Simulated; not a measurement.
# BrH3HfO3: molecular dynamics

Purpose: to follow the molecule's vibrations and see whether its bonds hold. The start is relaxed first. Runs: 40 steps of 2 fs under a Langevin thermostat at 700 K; 100 steps of 0.5 fs under a Nosé-Hoover thermostat at 700 K; 100 steps of 0.25 fs at constant energy, with velocities drawn for 400 K. SMILES of the start: [OH][Hf]([OH])([OH])[Br].

Method: RKS B3LYP/def2-SVP.

### Step 1. The system as given

Bond lengths: O1–Hf2 1.861 Å, Hf2–O3 1.864 Å, Hf2–O4 1.861 Å, Hf2–Br5 2.445 Å, O1–H6 0.960 Å, O3–H7 0.965 Å, O4–H8 0.961 Å. Angles: O1–Hf2–O3 111.4°, O1–Hf2–O4 107.0°, O1–Hf2–Br5 115.2°, O3–Hf2–O4 110.1°, O3–Hf2–Br5 98.6°, O4–Hf2–Br5 114.4°, Hf2–O1–H6 122.5°, Hf2–O3–H7 116.6°, Hf2–O4–H8 122.0°.

Structure file:

```xyz
8

O     1.2556    0.2142    1.3303
Hf    0.2379    0.0470   -0.2193
O    -0.8623   -1.4557   -0.1514
O    -0.7945    1.5891   -0.3616
Br    1.4996   -0.5124   -2.2378
H     0.8597    0.3410    2.1961
H    -0.7875   -2.0787   -0.8839
H    -1.4086    1.8556    0.3276
```

### Step 2. Preparing the start

Input file input.yaml:

```yaml
crystal:
  periodic: [false, false, false]
  atoms:
    - { symbol: O, position_ang: [1.25558, 0.21421, 1.33032] }
    - { symbol: Hf, position_ang: [0.23794, 0.04697, -0.21934] }
    - { symbol: O, position_ang: [-0.86233, -1.45571, -0.15135] }
    - { symbol: O, position_ang: [-0.79448, 1.58905, -0.36158] }
    - { symbol: Br, position_ang: [1.49962, -0.51243, -2.23782] }
    - { symbol: H, position_ang: [0.85974, 0.34099, 2.19607] }
    - { symbol: H, position_ang: [-0.78747, -2.07865, -0.88392] }
    - { symbol: H, position_ang: [-1.40859, 1.85557, 0.32763] }
basis:
  gaussian: { orbitals: def2-SVP }
hamiltonian:
  xc: b3lyp
relax:
  f_tol: 0.02
  max_steps: 40
scf:
  lower_state_search: "off"
```

The run is started by

```console
> dft run input.yaml --threads 2 --pin off --max-ram 3072MiB --backend cpu --events-out ev --progress --plain --runs-dir out
```

What it wrote (excerpt; [...] marks lines left out):

```text
Warning: RAYON_NUM_THREADS=2 ignored (pool sized by the plan → 2); use --threads N
[...]
Functional definition: B3LYP
[...]
1248 factors; integrals over basis functions are off by at most 3.0e-4 eV
[...]
mean field -77537.50944819 eV, -2849.4509154096 hartree, gradient 5.7e-6 eV, S^2 0.000000; 0 other end points of the search recorded, 0 dependent functions left out
[...]
reference -77537.50976306 eV, -2849.4509269805 hartree; 37, 37 occupied and 84, 84 virtual orbitals, 1248 factors
relax step   1: F+E_penalty+E_count = -77537.50944819 eV  Δ(F+E_penalty+E_count) = +0.000e0 eV  max|allowed force component| = 2.730e0 eV/Å  Δτ_max = 0.0000 Å  (16 SCF iters, accepted)
[...]
relax step   3: F+E_penalty+E_count = -77538.27648848 eV  Δ(F+E_penalty+E_count) = -1.163e-1 eV  max|allowed force component| = 5.471e-1 eV/Å  Δτ_max = 0.1948 Å  (19 SCF iters, accepted)
[...]
relax step   5: F+E_penalty+E_count = -77538.50247985 eV  Δ(F+E_penalty+E_count) = -1.172e-1 eV  max|allowed force component| = 4.876e-1 eV/Å  Δτ_max = 0.2000 Å  (25 SCF iters, accepted)
[...]
relax step   7: F+E_penalty+E_count = -77538.59376950 eV  Δ(F+E_penalty+E_count) = -1.905e-2 eV  max|allowed force component| = 3.108e-1 eV/Å  Δτ_max = 0.1271 Å  (25 SCF iters, accepted)
[...]
relax step   8: F+E_penalty+E_count = -77538.59755659 eV  Δ(F+E_penalty+E_count) = -3.787e-3 eV  max|allowed force component| = 3.817e-2 eV/Å  Δτ_max = 0.0222 Å  (20 SCF iters, accepted)
[...]
relax step   9: F+E_penalty+E_count = -77538.59776365 eV  Δ(F+E_penalty+E_count) = -2.071e-4 eV  max|allowed force component| = 6.821e-3 eV/Å  Δτ_max = 0.0101 Å  (21 SCF iters, accepted)
Total energy: -77538.59809009 eV, -2849.4909222615 hartree
Atom 0 at     1.157974     0.050201     1.440683 Å, force    -0.000267    -0.000394    -0.004302 eV/Å
Atom 1 at     0.197754     0.013130    -0.226817 Å, force     0.000006     0.000020     0.000323 eV/Å
Atom 2 at    -0.812829    -1.618763    -0.365628 Å, force     0.002048     0.001842    -0.001558 eV/Å
Atom 3 at    -0.984468     1.527728    -0.336968 Å, force     0.003092    -0.002146    -0.001744 eV/Å
Atom 4 at     1.873556     0.121389    -2.156605 Å, force    -0.000374     0.000249     0.000642 eV/Å
Atom 5 at     1.548745     0.061497     2.314478 Å, force     0.003773     0.000400     0.006821 eV/Å
Atom 6 at    -1.364086    -2.401322    -0.356460 Å, force    -0.003581    -0.006211    -0.000086 eV/Å
Atom 7 at    -1.616637     2.246140    -0.312672 Å, force    -0.004697     0.006239    -0.000097 eV/Å
Dipole moment:    -0.545611    -0.035758     0.626329 e Å
Checks for a lower state left out: stability, starts, cluster_reference, orbital_swaps, neighbouring_geometries, increment
```

Run time: 53 s. Hardware: 2 threads of Arm Neoverse N1, shared host; peak memory 0.27 GiB.

Relaxation path:

```csv
step,energy from step 1 (eV),largest force component (eV/Å)
1,0.0000,2.7295
2,-0.6508,0.6263
3,-0.7670,0.5471
4,-0.8758,0.3910
5,-0.9930,0.4876
6,-1.0653,0.1867
7,-1.0843,0.3108
8,-1.0881,0.0382
9,-1.0883,0.0068
```

Step 1 is the start.

After: Bond lengths: O1–Hf2 1.925 Å, Hf2–O3 1.924 Å, Hf2–O4 1.925 Å, Hf2–Br5 2.558 Å, O1–H6 0.957 Å, O3–H7 0.957 Å, O4–H8 0.957 Å. Angles: O1–Hf2–O3 109.9°, O1–Hf2–O4 109.9°, O1–Hf2–Br5 109.0°, O3–Hf2–O4 109.9°, O3–Hf2–Br5 109.0°, O4–Hf2–Br5 109.0°, Hf2–O1–H6 174.1°, Hf2–O3–H7 174.2°, Hf2–O4–H8 174.2°.

Pairs that crossed the distance rule for bonds on the way: moved apart Hf2–H7.

### Step 3. Run 1

40 steps of 2 fs under a Langevin thermostat at 700 K, from the relaxed start.

Input file input.yaml:

```yaml
crystal:
  periodic: [false, false, false]
  atoms:
    - { symbol: O, position_ang: [1.157974, 0.050201, 1.440683] }
    - { symbol: Hf, position_ang: [0.197754, 0.01313, -0.226817] }
    - { symbol: O, position_ang: [-0.812829, -1.618763, -0.365628] }
    - { symbol: O, position_ang: [-0.984468, 1.527728, -0.336968] }
    - { symbol: Br, position_ang: [1.873556, 0.121389, -2.156605] }
    - { symbol: H, position_ang: [1.548745, 0.061497, 2.314478] }
    - { symbol: H, position_ang: [-1.364086, -2.401322, -0.35646] }
    - { symbol: H, position_ang: [-1.616637, 2.24614, -0.312672] }
basis:
  gaussian: { orbitals: def2-SVP }
hamiltonian:
  xc: b3lyp
md:
  timestep: 2.0
  n_steps: 40
  ensemble: nvt_langevin
  temperature: 700.0
  initial_velocities: maxwell_boltzmann
  seed: 287505
  friction: 0.001
scf:
  lower_state_search: "off"
```

The run is started by

```console
> dft run input.yaml --threads 2 --pin off --max-ram 3072MiB --backend cpu --events-out ev --progress --plain --runs-dir out
```

What it wrote (excerpt; [...] marks lines left out):

```text
Warning: RAYON_NUM_THREADS=2 ignored (pool sized by the plan → 2); use --threads N
[...]
[... 1 set-up line as earlier in the session ...]
[...]
1249 factors; integrals over basis functions are off by at most 2.6e-4 eV
[...]
mean field -77538.59777512 eV, -2849.4909106864 hartree, gradient 5.1e-6 eV, S^2 0.000000; 0 other end points of the search recorded, 0 dependent functions left out
[...]
reference -77538.59810090 eV, -2849.4909226588 hartree; 37, 37 occupied and 84, 84 virtual orbitals, 1249 factors
md step     0: t =     0.00 fs  T =   612.5 K  F+E_penalty+E_count = -77538.59777512 eV  E_kin = 0.633374 eV  (16 SCF iters)
[...]
md step    10: t =    20.00 fs  T =   495.3 K  F+E_penalty+E_count = -77538.35215672 eV  E_kin = 0.512143 eV  (20 SCF iters)
[...]
md step    20: t =    40.00 fs  T =  1234.9 K  F+E_penalty+E_count = -77531.02424016 eV  E_kin = 1.277017 eV  (39 SCF iters)
[...]
Total energy: -77530.30767202 eV, -2849.1862550168 hartree
Atom 0 at     0.928086    -0.610512     1.473662 Å, force     0.223710     0.586426    -0.100915 eV/Å
Atom 1 at     0.198639    -0.024147    -0.214803 Å, force     0.895650    -1.681518    -0.076190 eV/Å
Atom 2 at    -0.475435    -1.823079    -0.474336 Å, force    -0.067949     0.515886    -0.276262 eV/Å
Atom 3 at    -1.194012     1.263484     0.000083 Å, force     1.367034    -0.052425     0.409838 eV/Å
Atom 4 at     1.736015     0.392213    -2.309119 Å, force    -0.095884     0.092033     0.389422 eV/Å
Atom 5 at     6.628044     2.350629     4.476845 Å, force    -0.024060    -0.012555    -0.014474 eV/Å
Atom 6 at    -0.922352    -2.639028    -0.689190 Å, force    -0.128786    -0.264383    -0.008304 eV/Å
Atom 7 at    -2.063037     1.509494    -0.191496 Å, force    -2.169715     0.816535    -0.323117 eV/Å
Dipole moment:    -0.287437     0.161639     0.116247 e Å
Checks for a lower state left out: stability, starts, cluster_reference, orbital_swaps, neighbouring_geometries, increment
```

It took 4.1 min on 2 threads of Arm Neoverse N1, shared host; peak memory 0.28 GiB.

### Step 4. Frames and traces

One step in 3; energies are changes from step 0:

```csv
time (fs),T (K),potential energy change (meV/atom)
0.0,612,0.0
6.0,438,37.9
12.0,465,20.3
18.0,380,69.0
24.0,634,99.3
30.0,966,310.2
36.0,1998,849.1
42.0,1117,960.3
48.0,909,994.4
54.0,728,1010.4
60.0,672,1017.1
66.0,578,1029.3
72.0,601,1026.2
78.0,571,1032.1
80.0,535,1036.3
```

time (fs), T (K) and a bar:
```
      0.0        612 #
      4.0        547 #
      6.0        438 
     10.0        365 
     14.0        400 
     18.0        380 
     20.0        495 #
     24.0        634 ##
     28.0        858 ###
     32.0       5430 ##############################
     34.0       3039 ################
     38.0       1551 #######
     42.0       1117 ####
     46.0        961 ####
     48.0        909 ###
     52.0        812 ###
     56.0        739 ##
     60.0        672 ##
     62.0        602 #
     66.0        578 #
     70.0        592 #
     74.0        608 #
     76.0        578 #
     80.0        535 #
```

Bonds that form or break, judged by distance (formed within 1.15 times the sum of covalent radii and held on average over 12 fs, broken when stretched by half; pairs already stretched at the start don't count as bonds):

```csv
time (fs),bond,event
34.0,O1–H6,breaks
```

### Step 5. Positions and forces

Extended XYZ, with forces in eV/Å:

```xyz
8
time_fs=10.0 T=365 dE=0.3396
O     1.130   -0.075    1.452    2.444    1.174    3.292
Hf    0.211    0.012   -0.217   -0.784    1.752   -0.739
O    -0.756   -1.593   -0.391   -1.031   -1.686   -0.045
O    -1.104    1.499   -0.357   -0.182    0.485    0.752
Br    1.857    0.148   -2.176    0.025    0.029    0.065
H     1.733    0.213    2.257   -2.080   -1.045   -2.718
H    -1.313   -2.390   -0.350    0.467    0.644   -0.047
H    -1.720    2.224   -0.061    1.142   -1.354   -0.560
8
time_fs=20.0 T=495 dE=0.2456
O     1.129   -0.191    1.494   -0.864   -0.126   -0.963
Hf    0.219    0.017   -0.208   -0.956    0.308   -0.594
O    -0.733   -1.621   -0.416    0.445    0.543   -0.032
O    -1.172    1.434   -0.363    1.842   -1.618   -0.358
Br    1.837    0.178   -2.194   -0.016    0.084    0.185
H     1.749    0.207    2.071    0.984    0.496    1.050
H    -1.260   -2.400   -0.369   -0.510   -0.763    0.015
H    -1.685    2.051    0.116   -0.925    1.075    0.697
8
time_fs=30.0 T=966 dE=2.4818
O     1.142   -0.276    1.535  -19.415  -10.285  -14.661
Hf    0.223    0.023   -0.205   -0.291   -2.005    0.016
O    -0.709   -1.664   -0.434    0.478    0.786    0.080
O    -1.191    1.347   -0.347    0.684   -0.184    0.037
Br    1.812    0.208   -2.210   -0.030    0.136    0.229
H     1.691    0.045    1.925   19.188   10.969   13.995
H    -1.224   -2.469   -0.392   -0.031   -0.024   -0.019
H    -1.667    1.941    0.218   -0.583    0.608    0.323
8
time_fs=40.0 T=1235 dE=7.5735
O     1.040   -0.398    1.489    0.616    0.503    0.703
Hf    0.226    0.021   -0.204    0.240   -1.683   -0.627
O    -0.664   -1.683   -0.445   -0.405   -0.912    0.179
O    -1.193    1.292   -0.307   -1.744    2.304    1.411
Br    1.788    0.241   -2.228    0.250    0.161   -0.065
H     3.473    0.892    3.047   -0.568   -0.257   -0.418
H    -1.165   -2.527   -0.411    0.579    1.059   -0.089
H    -1.784    1.917    0.208    1.032   -1.175   -1.094
8
time_fs=50.0 T=885 dE=7.9802
O     0.990   -0.488    1.486    0.332    0.439    0.166
Hf    0.228    0.011   -0.207   -0.833   -0.529   -0.199
O    -0.615   -1.706   -0.446    0.310    0.464   -0.015
O    -1.228    1.310   -0.234    1.626   -0.868   -0.289
Br    1.768    0.278   -2.251    0.279    0.140   -0.015
H     4.431    1.308    3.551   -0.137   -0.065   -0.092
H    -1.061   -2.540   -0.519   -0.312   -0.509   -0.062
H    -1.941    1.837    0.050   -1.265    0.927    0.506
8
time_fs=60.0 T=672 dE=8.1372
O     0.954   -0.561    1.483    0.292    0.502   -0.026
Hf    0.225   -0.002   -0.209   -1.408    0.257    0.072
O    -0.568   -1.735   -0.442   -0.067   -0.079   -0.256
O    -1.262    1.322   -0.157    1.264   -0.761   -0.009
Br    1.754    0.315   -2.275    0.156    0.102    0.152
H     5.216    1.669    3.927   -0.055   -0.028   -0.036
H    -0.993   -2.572   -0.633   -0.051   -0.067    0.017
H    -2.115    1.746   -0.085   -0.131    0.074    0.086
8
time_fs=70.0 T=592 dE=8.2303
O     0.931   -0.602    1.482    0.254    0.585   -0.104
Hf    0.214   -0.013   -0.213   -0.529   -0.310    0.145
O    -0.519   -1.774   -0.446   -0.413   -0.454   -0.510
O    -1.242    1.294   -0.077   -1.208    0.363   -0.258
Br    1.746    0.350   -2.296    0.009    0.087    0.299
H     5.950    2.005    4.228   -0.033   -0.017   -0.020
H    -0.969   -2.591   -0.703    0.197    0.343    0.172
H    -2.171    1.641   -0.184    1.724   -0.598    0.277
8
time_fs=80.0 T=535 dE=8.2905
O     0.928   -0.611    1.474    0.224    0.586   -0.101
Hf    0.199   -0.024   -0.215    0.896   -1.681   -0.076
O    -0.475   -1.823   -0.474   -0.068    0.516   -0.276
O    -1.194    1.264    0.000    1.367   -0.052    0.410
Br    1.736    0.392   -2.309   -0.096    0.092    0.389
H     6.628    2.351    4.477   -0.024   -0.013   -0.015
H    -0.922   -2.639   -0.689   -0.129   -0.264   -0.008
H    -2.063    1.510   -0.192   -2.170    0.817   -0.323
```

On run 1: The run blows up, reaching 5430 K, so it describes no real motion.

### Step 6. Run 2

100 steps of 0.5 fs under a Nosé-Hoover thermostat at 700 K, from the relaxed start.

Edit input.yaml of step 3 so:

```diff
@@ -16,9 +16,8 @@
 md:
-  timestep: 2.0
-  n_steps: 40
-  ensemble: nvt_langevin
+  timestep: 0.5
+  n_steps: 100
+  ensemble: nvt_nose_hoover
   temperature: 700.0
   initial_velocities: maxwell_boltzmann
-  seed: 287505
-  friction: 0.001
+  seed: 555008
 scf:
```

The run is started by

```console
> dft run input.yaml --threads 2 --pin off --max-ram 3072MiB --backend cpu --events-out ev --progress --plain --runs-dir out
```

What it wrote (excerpt; [...] marks lines left out):

```text
Warning: RAYON_NUM_THREADS=2 ignored (pool sized by the plan → 2); use --threads N
[...]
[... 1 set-up line as earlier in the session ...]
[...]
1249 factors; integrals over basis functions are off by at most 2.6e-4 eV
[...]
mean field -77538.59777512 eV, -2849.4909106864 hartree, gradient 5.1e-6 eV, S^2 0.000000; 0 other end points of the search recorded, 0 dependent functions left out
[...]
reference -77538.59810090 eV, -2849.4909226588 hartree; 37, 37 occupied and 84, 84 virtual orbitals, 1249 factors
md step     0: t =     0.00 fs  T =   700.0 K  F+E_penalty+E_count = -77538.59777512 eV  E_kin = 0.542892 eV  conserved = -77538.05488312 eV  (16 SCF iters)
[...]
md step    12: t =     6.00 fs  T =   592.8 K  F+E_penalty+E_count = -77538.51454726 eV  E_kin = 0.459773 eV  conserved = -77538.05483451 eV  (21 SCF iters)
[...]
md step    24: t =    12.00 fs  T =   450.6 K  F+E_penalty+E_count = -77538.40360947 eV  E_kin = 0.349440 eV  conserved = -77538.05472024 eV  (21 SCF iters)
[...]
md step    36: t =    18.00 fs  T =   411.2 K  F+E_penalty+E_count = -77538.37198454 eV  E_kin = 0.318934 eV  conserved = -77538.05484336 eV  (21 SCF iters)
[...]
md step    48: t =    24.00 fs  T =   289.7 K  F+E_penalty+E_count = -77538.27577283 eV  E_kin = 0.224650 eV  conserved = -77538.05478601 eV  (22 SCF iters)
md step    49: t =    24.50 fs  T =   276.0 K  F+E_penalty+E_count = -77538.26496100 eV  E_kin = 0.214028 eV  conserved = -77538.05475926 eV  (22 SCF iters)
```

### Step 7. The log goes on: dynamics from the start

The log, continued (excerpt; [...] marks lines left out):

```text
md step    50: t =    25.00 fs  T =   262.8 K  F+E_penalty+E_count = -77538.25456969 eV  E_kin = 0.203815 eV  conserved = -77538.05474278 eV  (22 SCF iters)
[...]
md step    62: t =    31.00 fs  T =   169.6 K  F+E_penalty+E_count = -77538.18037272 eV  E_kin = 0.131515 eV  conserved = -77538.05472455 eV  (22 SCF iters)
[...]
md step    74: t =    37.00 fs  T =   239.2 K  F+E_penalty+E_count = -77538.23178194 eV  E_kin = 0.185549 eV  conserved = -77538.05477288 eV  (22 SCF iters)
[...]
md step    86: t =    43.00 fs  T =   400.7 K  F+E_penalty+E_count = -77538.35137132 eV  E_kin = 0.310763 eV  conserved = -77538.05479908 eV  (21 SCF iters)
[...]
md step    98: t =    49.00 fs  T =   469.8 K  F+E_penalty+E_count = -77538.39590815 eV  E_kin = 0.364329 eV  conserved = -77538.05491096 eV  (21 SCF iters)
[...]
Total energy: -77538.39059625 eV, -2849.4832970032 hartree
Atom 0 at     1.060287    -0.045060     1.510876 Å, force     0.131954     0.318476     0.105476 eV/Å
Atom 1 at     0.201237    -0.012276    -0.216289 Å, force     0.592907    -0.381666     0.095329 eV/Å
Atom 2 at    -0.768034    -1.672198    -0.223473 Å, force    -0.372835    -0.123695    -0.248020 eV/Å
Atom 3 at    -0.691843     1.610732    -0.650243 Å, force    -0.768020     0.518837     0.348367 eV/Å
Atom 4 at     1.813027     0.187092    -2.155676 Å, force     0.458734    -0.301362    -0.207889 eV/Å
Atom 5 at     1.456706     0.212813     2.345085 Å, force     0.006526    -0.029800    -0.039130 eV/Å
Atom 6 at    -1.363344    -2.419155    -0.285107 Å, force    -0.015012    -0.022740    -0.006873 eV/Å
Atom 7 at    -1.149092     2.445678    -0.750521 Å, force    -0.034254     0.021950    -0.047258 eV/Å
Dipole moment:    -0.564334     0.125538     0.553727 e Å
Checks for a lower state left out: stability, starts, cluster_reference, orbital_swaps, neighbouring_geometries, increment
```

It took 9.1 min on 2 threads of Arm Neoverse N1, shared host; peak memory 0.29 GiB.

### Step 8. The trajectory

One step in 6; energies are changes from step 0:

```csv
time (fs),T (K),potential energy change (meV/atom),conserved energy change (meV/atom)
0.0,700,0.0,0.00
3.0,660,3.9,0.01
6.0,593,10.4,0.01
9.0,511,18.3,0.01
12.0,451,24.3,0.02
15.0,434,25.9,0.01
18.0,411,28.2,0.00
21.0,361,33.2,0.01
24.0,290,40.3,0.01
27.0,218,47.3,0.01
30.0,173,51.8,0.02
33.0,177,51.6,0.02
36.0,221,47.5,0.01
39.0,287,41.3,0.02
42.0,376,33.1,0.01
45.0,439,27.4,0.00
48.0,466,25.4,0.00
50.0,465,25.9,0.00
```

time (fs), T (K) and a bar:
```
      0.0        700 ##############################
      2.0        680 #############################
      4.5        629 ##########################
      6.5        579 #######################
      8.5        524 ####################
     11.0        465 #################
     13.0        443 ###############
     15.0        434 ###############
     17.5        416 ##############
     19.5        389 ############
     21.5        351 ##########
     24.0        290 #######
     26.0        239 ####
     28.5        190 #
     30.5        170 
     32.5        173 
     35.0        203 ##
     37.0        239 ####
     39.0        287 #######
     41.5        362 ###########
     43.5        412 ##############
     45.5        444 ################
     48.0        466 #################
     50.0        465 #################
```

(Continued in part 2 of 2.)
